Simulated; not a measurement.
# HfSb2Au3: from a guess to a relaxed structure, part 2 of 4

Where does this trial cell of HfSb2Au3 go when cell and atoms are let free?

DFT PBE, scalar-relativistic, plane waves, PAW.

**3. Rough relaxation on the coarse mesh**

input.yaml: that of step 2 with these lines changed.

```diff
@@ -25 +25,6 @@
   eigenvalues: true
+relax:
+  adjacent_minimum: "off"
+  f_tol: 0.04
+  max_steps: 70
+  cell: { stress_tol: 0.4 }
```

Started as:

```bash
$ dft run input.yaml --threads 1 --pin off --max-ram 2048MiB --backend cpu --events-out ev --progress --plain --runs-dir out
```

The program printed:

```text
Warning: RAYON_NUM_THREADS=1 ignored (pool sized by the plan → 1); use --threads N
Engine: dft, aarch64-unknown-linux-gnu
Pseudopotentials: kind: paw
Pseudopotential: Hf, paw, valence charge 26, recommended cutoff 420 eV (normal), Hf.paw
Pseudopotential: Sb, paw, valence charge 15, recommended cutoff 420 eV (normal), Sb.paw
Pseudopotential: Au, paw, valence charge 19, recommended cutoff 420 eV (normal), Au.paw
Functional definition: PBE
  parameter kappa = 0.804
  parameter beta = 0.06672455060314922
  exchange = pbe_x(kappa = kappa, mu = beta*pi^2/3)
  correlation = pbe_c(beta = beta)
Crystal: 6 atoms, lattice volume = 135.169 Å³
Basis set: ecut = 420 eV, 2629 PW (Γ), exchange–correlation on 90×90×50 points (8 copies of the dense FFT grid, shifted against one another)
Bands: 68, of which v1, the nominal top of the filled ones, is band 57 counted from 1 (56 counted from 0)
Symmetry: 24 space group operations
Space group: P6/mmm (ITA 191), of the structure as read, at distance tolerance 5.1e-5 Å
k-points: 12 of 54
Non-local potential: Hf, projectors of the file, l = 0: 3, l = 1: 2, l = 2: 2, l = 3: 3
Non-local potential: Sb, projectors of the file, l = 0: 2, l = 1: 2, l = 2: 2, l = 3: 2
Non-local potential: Au, projectors of the file, l = 0: 3, l = 1: 2, l = 2: 2, l = 3: 1
PAW form: soft (Blöchl's): semilocal exchange-correlation on the pseudo side does not see the compensation charge
PAW one-centre angular grid: Hf, 590 points (default); XC on 64 Gauss nodes
PAW one-centre angular grid: Sb, 590 points (default); XC on 64 Gauss nodes
PAW one-centre angular grid: Au, 590 points (default); XC on 64 Gauss nodes
Initial density: superposition of atomic densities (neutral atoms: chi_scale 0, normalization atom), corrected by the library's trained network
Initial wavefunctions: pseudopotential atomic-orbital guess
Functional: x = pbe(κ = 0.804, μ = 0.2195149727645171), c = pbe(β = 0.06672455060314922)
SCF iter   1: F=—  HF=-68133.754547 eV  |F-HF|=—  |Δ(HF+E_count)|=         —  Δρ=3.35e-3  dr2=1.71e-2  ethr=1.77e-3  ⟨swp⟩=6.3  Hψ=3029  notcnv=0
preconditioner: auto → Resta (q_TF=auto, 2.648 Å⁻¹)  ε∞=7.2  [insulator: Δε(μ)=0.115 eV  Ē_g=10.003 eV  σ=0.100 eV  W_gap=0.57  n_scr=44 (ndim 8)  ℏωp=24.9 eV  f_vac=0.000  D(μ)=3.84/eV (n_scr^D=32)  ε∞_Penn≈7.2]
SCF iter   2: F=—  HF=-68133.754500 eV  |F-HF|=—  |Δ(HF+E_count)|=   4.76e-5  Δρ=1.87e-3  dr2=4.81e-3  ethr=1.51e-5  ⟨swp⟩=2.0  Hψ=1109  notcnv=0
SCF iter   3: F=—  HF=-68133.754507 eV  |F-HF|=—  |Δ(HF+E_count)|=   6.77e-6  Δρ=3.24e-4  dr2=1.71e-4  ethr=4.26e-6  ⟨swp⟩=2.1  Hψ=975  notcnv=0
SCF iter   4: F=—  HF=-68133.754509 eV  |F-HF|=—  |Δ(HF+E_count)|=   2.17e-6  Δρ=1.61e-4  dr2=4.15e-5  ethr=1.52e-7  ⟨swp⟩=2.1  Hψ=1423  notcnv=0
SCF iter   5: F=—  HF=-68133.754530 eV  |F-HF|=—  |Δ(HF+E_count)|=   2.14e-5  Δρ=7.48e-5  dr2=7.55e-6  ethr=3.67e-8  ⟨swp⟩=2.0  Hψ=1427  notcnv=0
SCF iter   6: F=—  HF=-68133.754523 eV  |F-HF|=—  |Δ(HF+E_count)|=   7.12e-6  Δρ=2.16e-5  dr2=9.20e-7  ethr=6.68e-9  ⟨swp⟩=2.0  Hψ=1427  notcnv=0
SCF iter   7: F=-68133.754523 eV  HF=-68133.754523 eV  |F-HF|=3.11e-9  |Δ(HF+E_count)|=   1.63e-8  Δρ=6.04e-6  dr2=4.86e-8  ethr=8.85e-11  ⟨swp⟩=7.7  Hψ=4068  notcnv=0
SCF 1 converged in 7 iterations: F = -68133.754523 eV  dr2 = 4.86e-8
relax step   1: F+E_penalty+E_count = -68133.75452305 eV  Δ(F+E_penalty+E_count) = +0.000e0 eV  max|allowed force component| = 2.467e-17 eV/Å  Δτ_max = 0.0000 Å  P = +15.548 GPa  Ω = 135.169 Å³  (7 SCF iters, dr2 threshold 1.00e-7 eV, accepted)
Crystal: 6 atoms, lattice volume = 146.916 Å³
Basis set: ecut = 420 eV, 2869 PW (Γ), exchange–correlation on 90×90×50 points (8 copies of the dense FFT grid, shifted against one another)
Initial density: handed on by an earlier stage of this run
Initial wavefunctions: those handed on with the density
SCF iter   1: F=—  HF=-68135.061432 eV  |F-HF|=—  |Δ(HF+E_count)|=         —  Δρ=2.35e-2  dr2=3.80e0  ethr=3.10e-3  ⟨swp⟩=7.3  Hψ=3230  notcnv=0
preconditioner: auto → Resta (q_TF=auto, 2.612 Å⁻¹)  ε∞=7.1  [insulator: Δε(μ)=0.123 eV  Ē_g=9.665 eV  σ=0.100 eV  W_gap=0.57  n_scr=44 (ndim 8)  ℏωp=23.9 eV  f_vac=0.000  D(μ)=3.94/eV (n_scr^D=32)  ε∞_Penn≈7.1]
SCF iter   2: F=—  HF=-68134.679158 eV  |F-HF|=—  |Δ(HF+E_count)|=   3.82e-1  Δρ=7.76e-3  dr2=3.70e-1  ethr=3.10e-3  ⟨swp⟩=1.3  Hψ=958  notcnv=0  defer=11
preconditioner: auto → Kerker (q_TF=auto, 2.612 Å⁻¹)  [metal: Δε(μ)=0.022 eV  Ē_g=9.576 eV  σ=0.100 eV  W_gap=0.12  n_scr=44 (ndim 8)  ℏωp=23.9 eV  f_vac=0.000  D(μ)=7.54/eV (n_scr^D=68)]
SCF iter   3: F=—  HF=-68134.640879 eV  |F-HF|=—  |Δ(HF+E_count)|=   3.83e-2  Δρ=2.29e-3  dr2=6.09e-3  ethr=3.28e-4  ⟨swp⟩=2.0  Hψ=1210  notcnv=0  defer=37
SCF iter   4: F=—  HF=-68134.636701 eV  |F-HF|=—  |Δ(HF+E_count)|=   4.18e-3  Δρ=1.57e-3  dr2=3.50e-3  ethr=5.39e-6  ⟨swp⟩=2.2  Hψ=1573  notcnv=0  defer=38
SCF iter   5: F=—  HF=-68134.636800 eV  |F-HF|=—  |Δ(HF+E_count)|=   9.85e-5  Δρ=4.94e-4  dr2=5.23e-4  ethr=3.10e-6  ⟨swp⟩=2.1  Hψ=1426  notcnv=0  defer=38
SCF iter   6: F=—  HF=-68134.636751 eV  |F-HF|=—  |Δ(HF+E_count)|=   4.85e-5  Δρ=1.22e-4  dr2=3.84e-5  ethr=4.63e-7  ⟨swp⟩=2.0  Hψ=1098  notcnv=0  defer=38
SCF iter   7: F=—  HF=-68134.636747 eV  |F-HF|=—  |Δ(HF+E_count)|=   4.21e-6  Δρ=4.09e-5  dr2=5.06e-6  ethr=3.40e-8  ⟨swp⟩=2.1  Hψ=1424  notcnv=0  defer=38
SCF iter   8: F=-68134.636746 eV  HF=-68134.636746 eV  |F-HF|=1.90e-7  |Δ(HF+E_count)|=   8.89e-7  Δρ=1.23e-5  dr2=2.94e-7  ethr=5.31e-10  ⟨swp⟩=10.1  Hψ=4402  notcnv=0
SCF 2 converged in 8 iterations: F = -68134.636746 eV  dr2 = 2.94e-7
relax step   2: F+E_penalty+E_count = -68134.63674591 eV  Δ(F+E_penalty+E_count) = -8.822e-1 eV  max|allowed force component| = 1.311e-16 eV/Å  Δτ_max = 0.0000 Å  P = +4.338 GPa  Ω = 146.916 Å³  energy of the carried Pulay correction = -4.566e-3 eV  (8 SCF iters, dr2 threshold 6.00e-7 eV, accepted)
Crystal: 6 atoms, lattice volume = 149.647 Å³
Basis set: ecut = 420 eV, 2917 PW (Γ), exchange–correlation on 90×90×50 points (8 copies of the dense FFT grid, shifted against one another)
iter 1 solved again at ethr=3.88e-4 eV; its pass at ethr=3.10e-3 eV (dr2=4.38e-1 eV) is discarded
SCF iter   1: F=—  HF=-68135.054143 eV  |F-HF|=—  |Δ(HF+E_count)|=         —  Δρ=9.15e-3  dr2=4.38e-1  ethr=3.88e-4  ⟨swp⟩=1.6  Hψ=3959  notcnv=0
preconditioner: auto → Kerker (q_TF=auto, 2.604 Å⁻¹)  [metal: Δε(μ)=0.093 eV  Ē_g=9.382 eV  σ=0.100 eV  W_gap=0.42  n_scr=44 (ndim 8)  ℏωp=23.7 eV  f_vac=0.000  D(μ)=4.79/eV (n_scr^D=32)]
SCF iter   2: F=—  HF=-68135.017612 eV  |F-HF|=—  |Δ(HF+E_count)|=   3.65e-2  Δρ=4.77e-3  dr2=1.37e-1  ethr=3.88e-4  ⟨swp⟩=1.0  Hψ=816  notcnv=0
SCF iter   3: F=—  HF=-68135.004079 eV  |F-HF|=—  |Δ(HF+E_count)|=   1.35e-2  Δρ=1.15e-3  dr2=4.13e-3  ethr=1.21e-4  ⟨swp⟩=2.0  Hψ=969  notcnv=0
SCF iter   4: F=—  HF=-68135.001195 eV  |F-HF|=—  |Δ(HF+E_count)|=   2.88e-3  Δρ=8.43e-4  dr2=1.46e-3  ethr=3.66e-6  ⟨swp⟩=2.2  Hψ=1579  notcnv=0
SCF iter   5: F=—  HF=-68135.001013 eV  |F-HF|=—  |Δ(HF+E_count)|=   1.82e-4  Δρ=2.79e-4  dr2=3.30e-4  ethr=1.29e-6  ⟨swp⟩=2.1  Hψ=1190  notcnv=0
SCF iter   6: F=—  HF=-68135.000929 eV  |F-HF|=—  |Δ(HF+E_count)|=   8.47e-5  Δρ=1.01e-4  dr2=3.12e-5  ethr=2.92e-7  ⟨swp⟩=2.0  Hψ=1161  notcnv=0
SCF iter   7: F=—  HF=-68135.000924 eV  |F-HF|=—  |Δ(HF+E_count)|=   4.85e-6  Δρ=2.79e-5  dr2=1.67e-6  ethr=2.76e-8  ⟨swp⟩=2.0  Hψ=1434  notcnv=0
SCF iter   8: F=-68135.000924 eV  HF=-68135.000924 eV  |F-HF|=4.65e-8  |Δ(HF+E_count)|=   2.92e-8  Δρ=9.63e-6  dr2=1.87e-7  ethr=5.31e-10  ⟨swp⟩=8.7  Hψ=3979  notcnv=0
SCF 3 converged in 8 iterations: F = -68135.000924 eV  dr2 = 1.87e-7
relax step   3: F+E_penalty+E_count = -68135.00092381 eV  Δ(F+E_penalty+E_count) = -3.642e-1 eV  max|allowed force component| = 4.163e-17 eV/Å  Δτ_max = 0.0000 Å  P = +0.772 GPa  Ω = 149.647 Å³  energy of the carried Pulay correction = -5.746e-3 eV  (8 SCF iters, dr2 threshold 6.00e-7 eV, accepted)
[... from here on, the SCF cycles and remarks between the steps are left out ...]
relax step   4: F+E_penalty+E_count = -68135.35507369 eV  Δ(F+E_penalty+E_count) = -3.541e-1 eV  max|allowed force component| = 1.735e-16 eV/Å  Δτ_max = 0.0000 Å  P = -1.258 GPa  Ω = 148.529 Å³  energy of the carried Pulay correction = -5.573e-3 eV  (7 SCF iters, dr2 threshold 6.00e-7 eV, accepted)
relax step   5: F+E_penalty+E_count = -68135.78202730 eV  Δ(F+E_penalty+E_count) = -4.270e-1 eV  max|allowed force component| = 8.789e-17 eV/Å  Δτ_max = 0.0000 Å  P = -1.857 GPa  Ω = 143.702 Å³  energy of the carried Pulay correction = -4.060e-3 eV  (8 SCF iters, dr2 threshold 6.00e-7 eV, accepted)
relax step   6: F+E_penalty+E_count = -68136.21182695 eV  Δ(F+E_penalty+E_count) = -4.298e-1 eV  max|allowed force component| = 4.934e-17 eV/Å  Δτ_max = 0.0000 Å  P = -1.791 GPa  Ω = 137.696 Å³  energy of the carried Pulay correction = -2.041e-3 eV  (8 SCF iters, dr2 threshold 6.00e-7 eV, accepted)
relax step   7: F+E_penalty+E_count = -68136.34738266 eV  Δ(F+E_penalty+E_count) = -1.356e-1 eV  max|allowed force component| = 9.252e-17 eV/Å  Δτ_max = 0.0000 Å  P = +1.072 GPa  Ω = 129.781 Å³  energy of the carried Pulay correction = +8.514e-4 eV  (9 SCF iters, dr2 threshold 6.00e-7 eV, accepted)
relax step   8: F+E_penalty+E_count = -68136.36721185 eV  Δ(F+E_penalty+E_count) = -1.983e-2 eV  max|allowed force component| = 4.934e-17 eV/Å  Δτ_max = 0.0000 Å  P = -0.341 GPa  Ω = 132.508 Å³  energy of the carried Pulay correction = -1.772e-4 eV  (8 SCF iters, dr2 threshold 6.00e-7 eV, accepted)
relax step   9: F+E_penalty+E_count = -68136.36859481 eV  Δ(F+E_penalty+E_count) = -1.383e-3 eV  max|allowed force component| = 2.282e-16 eV/Å  Δτ_max = 0.0000 Å  P = +0.223 GPa  Ω = 131.730 Å³  energy of the carried Pulay correction = +1.286e-4 eV  (6 SCF iters, dr2 threshold 6.00e-7 eV, accepted)
relax step  10: F+E_penalty+E_count = -68136.66995498 eV  Δ(F+E_penalty+E_count) = -3.014e-1 eV  max|allowed force component| = 2.405e-16 eV/Å  Δτ_max = 0.0000 Å  P = +3.373 GPa  Ω = 131.730 Å³  stress off target by 9.38e0 GPa  SCF on the basis re-selected at this cell (its energy is not comparable with the rows above)  (7 SCF iters)
relax step  11: F+E_penalty+E_count = -68136.90394878 eV  Δ(F+E_penalty+E_count) = -2.340e-1 eV  max|allowed force component| = 1.904e-16 eV/Å  Δτ_max = 0.0000 Å  P = +2.591 GPa  Ω = 132.293 Å³  energy of the carried Pulay correction = -2.883e-4 eV  (7 SCF iters, dr2 threshold 6.00e-7 eV, accepted)
relax step  12: F+E_penalty+E_count = -68137.05517136 eV  Δ(F+E_penalty+E_count) = -1.512e-1 eV  max|allowed force component| = 5.320e-17 eV/Å  Δτ_max = 0.0000 Å  P = +1.316 GPa  Ω = 134.115 Å³  energy of the carried Pulay correction = -9.610e-4 eV  (8 SCF iters, dr2 threshold 6.00e-7 eV, accepted)
relax step  13: F+E_penalty+E_count = -68137.11846433 eV  Δ(F+E_penalty+E_count) = -6.329e-2 eV  max|allowed force component| = 1.850e-17 eV/Å  Δτ_max = 0.0000 Å  P = +0.867 GPa  Ω = 135.404 Å³  energy of the carried Pulay correction = -1.467e-3 eV  (6 SCF iters, dr2 threshold 6.00e-7 eV, accepted)
relax step  14: F+E_penalty+E_count = -68137.12123001 eV  Δ(F+E_penalty+E_count) = -2.766e-3 eV  max|allowed force component| = 7.170e-17 eV/Å  Δτ_max = 0.0000 Å  P = -0.331 GPa  Ω = 137.205 Å³  energy of the carried Pulay correction = -2.035e-3 eV  (6 SCF iters, dr2 threshold 6.00e-7 eV, accepted)
relax step  15: F+E_penalty+E_count = -68137.12197272 eV  Δ(F+E_penalty+E_count) = -7.427e-4 eV  max|allowed force component| = 2.930e-17 eV/Å  Δτ_max = 0.0000 Å  P = -0.005 GPa  Ω = 136.704 Å³  energy of the carried Pulay correction = -1.878e-3 eV  (6 SCF iters, dr2 threshold 4.01e-7 eV, accepted)
Basis set: ecut = 420 eV, 2687 PW (Γ), exchange–correlation on 80×80×72 points (8 copies of the dense FFT grid, shifted against one another)
iter 1 solved again at ethr=1.23e-7 eV; its pass at ethr=3.10e-3 eV (dr2=1.39e-4 eV) is discarded
SCF iter   1: F=—  HF=-68137.118987 eV  |F-HF|=—  |Δ(HF+E_count)|=         —  Δρ=1.36e-3  dr2=6.90e-5  ethr=1.23e-7  ⟨swp⟩=3.2  Hψ=4804  notcnv=0
preconditioner: auto → LDOS  [insulator: Δε(μ)=0.168 eV  Ē_g=15.135 eV  σ=0.100 eV  W_gap=0.57  n_scr=46 (ndim 8)  ℏωp=28.6 eV  f_vac=0.014  D(μ)=3.30/eV (n_scr^D=20)  ε∞_Penn≈4.6  β→1.0]
SCF iter   2: F=—  HF=-68137.127431 eV  |F-HF|=—  |Δ(HF+E_count)|=   8.44e-3  Δρ=7.06e-5  dr2=7.85e-6  ethr=6.10e-8  ⟨swp⟩=2.0  Hψ=1448  notcnv=0
SCF iter   3: F=—  HF=-68137.127439 eV  |F-HF|=—  |Δ(HF+E_count)|=   7.22e-6  Δρ=5.78e-5  dr2=3.82e-6  ethr=6.95e-9  ⟨swp⟩=2.0  Hψ=1460  notcnv=0
SCF iter   4: F=—  HF=-68137.127436 eV  |F-HF|=—  |Δ(HF+E_count)|=   2.44e-6  Δρ=2.53e-5  dr2=7.14e-7  ethr=3.38e-9  ⟨swp⟩=2.0  Hψ=1432  notcnv=0
SCF iter   5: F=—  HF=-68137.127436 eV  |F-HF|=—  |Δ(HF+E_count)|=   3.96e-7  Δρ=4.77e-6  dr2=2.01e-8  ethr=6.32e-10  ⟨swp⟩=2.0  Hψ=1454  notcnv=0
SCF iter   6: F=-68137.127436 eV  HF=-68137.127436 eV  |F-HF|=7.28e-10  |Δ(HF+E_count)|=   1.46e-8  Δρ=9.06e-7  dr2=9.76e-10  ethr=3.40e-12  ⟨swp⟩=5.1  Hψ=3126  notcnv=0
SCF 16 converged in 6 iterations: F = -68137.127436 eV  dr2 = 9.76e-10
relax step  16: F+E_penalty+E_count = -68137.12743572 eV  Δ(F+E_penalty+E_count) = -5.463e-3 eV  max|allowed force component| = 3.354e-17 eV/Å  Δτ_max = 0.0000 Å  P = +0.088 GPa  Ω = 136.704 Å³  stress off target by 2.54e-1 GPa  SCF on the basis re-selected at this cell (its energy is not comparable with the rows above)  (6 SCF iters)
basis re-selected at this cell: Δ(F+E_penalty+E_count) = -5.463e-3 eV, ΔP = +0.093 GPa vs the last step (what re-selecting the basis moved, of the pressure what is left beyond the Pulay correction that the steps carried, after the strain that the cell walked since its last selection, with what the two solves' SCF thresholds leave and, on support functions, any second-order correction that the steps lacked; it is no measure of the basis error at this ecutwfc). The dense FFT grid was sized anew with the basis: this SCF ran on 40×40×36 points, the steps before it on 40×40×32, so part of this shift can come from that change (see relax.cell in the input reference). This SCF's stress stands 2.54e-1 GPa from its target on what of the cell is left free (relax.cell.stress_tol is 4.00e-1 GPa) and its largest allowed force component is 3.35e-17 eV/Å (relax.f_tol is 4.00e-2 eV/Å): within both
SCF converged after 6 iterations
Free energy (F): -68137.127436 eV
Harris-Foulkes:  -68137.127436 eV  (|F-HF|=7.28e-10)
Internal energy: -68137.110923 eV  (E = F + TS)
E sigma→0 (E₀):  -68137.119180 eV
Entropy (-TS):   -0.016512 eV (-2.752 meV/atom)
Fermi energy:    15.374680 eV
--- Per-component energies (eV) ---
  E_band       = -1206.617525
  E_kinetic    = 2646.629597
  E_local      = -15075.796310  (includes V_loc(G=0)·N_el)
  E_nonlocal   = -301.114285
  E_hartree    = 6724.161400
  E_xc         = -1259.363789
  E_vxc        = -1282.404360  (∫ρ·V_xc dr)
  E_paw        = -45194.294246  (= ΣΔE_a)
  E_vpaw       = -642.257553  (= ΣTr[D̂ρ^β])
  E_aug_tail   = 0.004264  (compensation charges beyond the density's cutoff)
  E_ewald      = -15677.337555
  E_smearing   = -0.016512  (= −TS)
  E_closure    = -0.000000  (closes the sum)
  Σ components = -68137.127436   (vs F -68137.127436, Δ=0.00e0)
--- Forces (eV/Å), atoms counted from 1 ---
  atom   1  Hf    -0.00000000    -0.00000000     0.00000000
  atom   2  Sb     0.00000000     0.00000000    -0.00000000
  atom   3  Sb    -0.00000000    -0.00000000     0.00000000
  atom   4  Au    -0.00000000     0.00000000     0.00000000
  atom   5  Au    -0.00000000     0.00000000     0.00000000
  atom   6  Au    -0.00000000     0.00000000     0.00000000
  max |Σ_I F_I| component: 6.94e-18 eV/Å
--- Stress (GPa, compression-positive) ---
        0.004556       0.000000      -0.000000
        0.000000       0.004556      -0.000000
       -0.000000      -0.000000       0.254114
  P = ⅓ Tr σ = 0.0877 GPa (0.877 kbar)
--- Band table (eV; the first three rows and the last of 12) ---
  k-point 0: bands = ["-90.2278", "-90.2159", "-90.2159", "-47.9579", "-41.8945", "-41.7141", "-41.7141", "-41.6775", "-41.6516", "-41.6516", "-41.5722", "-41.5722", "-41.5251", "-16.8460", "-16.3671", "-16.3671", "-13.5189", "-13.4667", "-13.4626", "-13.4626", "-13.4369", "-13.4369", "-13.3669", "-13.3669", "-13.3198", "-13.3198", "1.9538", "1.9759", "1.9759", "2.0515", "2.0515", "2.2000", "2.2054", "3.6129", "7.9554", "7.9857", "8.8250", "9.2453", "9.2453", "9.8934", "10.0279", "10.0279", "10.5155", "10.5155", "11.5444", "12.2003", "12.2895", "12.2895", "12.3175", "12.3175", "12.8929", "13.8263", "13.8263", "13.9257", "14.2478", "14.2478", "16.5840", "16.6707", "16.6707", "17.3536", "17.5937", "18.5784", "18.6509", "18.6509", "19.5427", "19.5427", "19.6462", "19.6462"]
  k-point 1: bands = ["-90.2278", "-90.2159", "-90.2159", "-47.9579", "-41.8945", "-41.7141", "-41.7141", "-41.6775", "-41.6516", "-41.6516", "-41.5722", "-41.5722", "-41.5252", "-16.8463", "-16.3671", "-16.3671", "-13.5184", "-13.4670", "-13.4631", "-13.4631", "-13.4367", "-13.4367", "-13.3668", "-13.3668", "-13.3198", "-13.3198", "1.9537", "1.9759", "1.9759", "2.0515", "2.0515", "2.2000", "2.2054", "3.7457", "7.5433", "7.7831", "9.3121", "9.3121", "9.5067", "9.8921", "10.1492", "10.1492", "10.4679", "10.4679", "10.5988", "12.1968", "12.2836", "12.2836", "12.3151", "12.3151", "13.4189", "13.4189", "13.9258", "14.2682", "14.4118", "14.4118", "15.9859", "16.5143", "16.5143", "16.6644", "17.6451", "18.4735", "18.4735", "19.0299", "19.0299", "19.7506", "19.7506", "19.8744"]
  k-point 2: bands = ["-90.2278", "-90.2159", "-90.2159", "-47.9579", "-41.8944", "-41.7141", "-41.7141", "-41.6775", "-41.6516", "-41.6516", "-41.5722", "-41.5722", "-41.5251", "-16.8467", "-16.3671", "-16.3671", "-13.5175", "-13.4676", "-13.4639", "-13.4639", "-13.4364", "-13.4364", "-13.3667", "-13.3667", "-13.3199", "-13.3199", "1.9535", "1.9760", "1.9760", "2.0514", "2.0514", "2.1999", "2.2054", "4.0733", "7.1351", "7.2222", "9.4135", "9.4135", "9.6650", "10.1555", "10.3782", "10.3782", "10.5929", "10.5929", "10.6842", "12.1897", "12.2461", "12.2461", "12.2760", "12.2760", "12.5380", "12.5380", "13.9258", "14.2527", "14.7792", "14.7792", "15.5789", "16.1886", "16.1886", "17.0324", "18.1646", "18.1646", "18.3000", "18.8673", "18.8673", "19.8847", "19.8847", "20.3778"]
  k-point 11: bands = ["-90.2218", "-90.2218", "-90.2159", "-47.9579", "-41.7885", "-41.7885", "-41.6716", "-41.6646", "-41.6646", "-41.6516", "-41.6153", "-41.5654", "-41.5654", "-16.8470", "-16.3662", "-16.3662", "-13.4965", "-13.4965", "-13.4670", "-13.4504", "-13.4504", "-13.4333", "-13.3966", "-13.3395", "-13.3395", "-13.2948", "1.9539", "1.9749", "1.9749", "2.0514", "2.0514", "2.2027", "2.2049", "5.5820", "5.5820", "8.7735", "8.7735", "9.3830", "10.0591", "10.4423", "10.4423", "10.5857", "10.5857", "10.8547", "10.8547", "11.4005", "11.6803", "11.6803", "11.7940", "11.8063", "11.8807", "12.0602", "12.0602", "13.6361", "14.7183", "14.7183", "16.5138", "16.8150", "16.8150", "17.5934", "17.8496", "17.8496", "19.0910", "19.3769", "19.3769", "19.9100", "22.3400", "22.3400"]
--- Relaxed structure (14 steps of the walk, 14 accepted, 2 SCFs on fresh bases) ---
  F+E_penalty+E_count = -68137.12743572 eV   max|allowed force component| = 3.354e-17 eV/Å   (the final SCF, on the basis selected at the relaxed cell)
  cell:  # Å, volume = 136.7042 Å³
    - [5.523617558477896, -1.6720123143494345e-32, -3.3454729095919136e-17]
    - [-2.761808779238948, 4.783593126431635, 1.672736454795957e-17]
    - [-1.8325519641926118e-17, 1.3526833021925723e-33, 5.173734885695105]
  atoms:
    - { symbol: Hf, position: [-6.5291352727176795e-34, -1.2080047251328566e-34, -2.4929810454813822e-36] }
    - { symbol: Sb, position: [0.33333333333333326, 0.6666666666666665, -9.464463921910659e-36] }
    - { symbol: Sb, position: [0.6666666666666666, 0.33333333333333326, 3.851859888774472e-34] }
    - { symbol: Au, position: [0.5, -1.470713299319359e-34, 0.49999999999999994] }
    - { symbol: Au, position: [0.5, 0.49999999999999994, 0.49999999999999994] }
    - { symbol: Au, position: [-2.609674248245885e-17, 0.49999999999999994, 0.49999999999999994] }
```

Wall time 2.3 min (1 thread of Arm Neoverse V1, shared host); peak memory 0.47 GiB.

Step by step:

| step | energy from step 1 (eV/cell) | largest force component (eV/Å) | pressure (GPa) | volume (Å³) |
| --- | --- | --- | --- | --- |
| 1 | 0.0000 | 0.0000 | 15.55 | 135.17 |
| 2 | -0.8822 | 0.0000 | 4.34 | 146.92 |
| 3 | -1.2464 | 0.0000 | 0.77 | 149.65 |
| 4 | -1.6006 | 0.0000 | -1.26 | 148.53 |
| 5 | -2.0275 | 0.0000 | -1.86 | 143.70 |
| 6 | -2.4573 | 0.0000 | -1.79 | 137.70 |
| 7 | -2.5929 | 0.0000 | 1.07 | 129.78 |
| 8 | -2.6127 | 0.0000 | -0.34 | 132.51 |
| 9 | -2.6141 | 0.0000 | 0.22 | 131.73 |
| 10 | -2.9154 | 0.0000 | 3.37 | 131.73 |
| 11 | -3.1494 | 0.0000 | 2.59 | 132.29 |
| 12 | -3.3006 | 0.0000 | 1.32 | 134.12 |
| 13 | -3.3639 | 0.0000 | 0.87 | 135.40 |
| 14 | -3.3667 | 0.0000 | -0.33 | 137.21 |
| 15 | -3.3675 | 0.0000 | -0.01 | 136.70 |
| 16 | -3.3729 | 0.0000 | 0.09 | 136.70 |

Step 1 is the start. Steps 10, 16 each repeat the geometry before them on a plane-wave basis chosen anew, so the energy can jump there without any move.

|  | before | after | change |
| --- | --- | --- | --- |
| a (Å) | 6.580 | 5.524 | -16.1 % |
| b (Å) | 6.580 | 5.524 | -16.1 % |
| c (Å) | 3.605 | 5.174 | +43.5 % |
| volume (Å³/atom) | 22.53 | 22.78 | +1.1 % |
| shortest distance (Å) | 2.619 | 2.762 | +5.5 % |
| space group (0.01 Å) | P6/mmm | P6/mmm | same |

Forces and stress were held to the start's 24 operations: a distortion of lower symmetry was not tested.

(Part 2 of 4 ends here.)
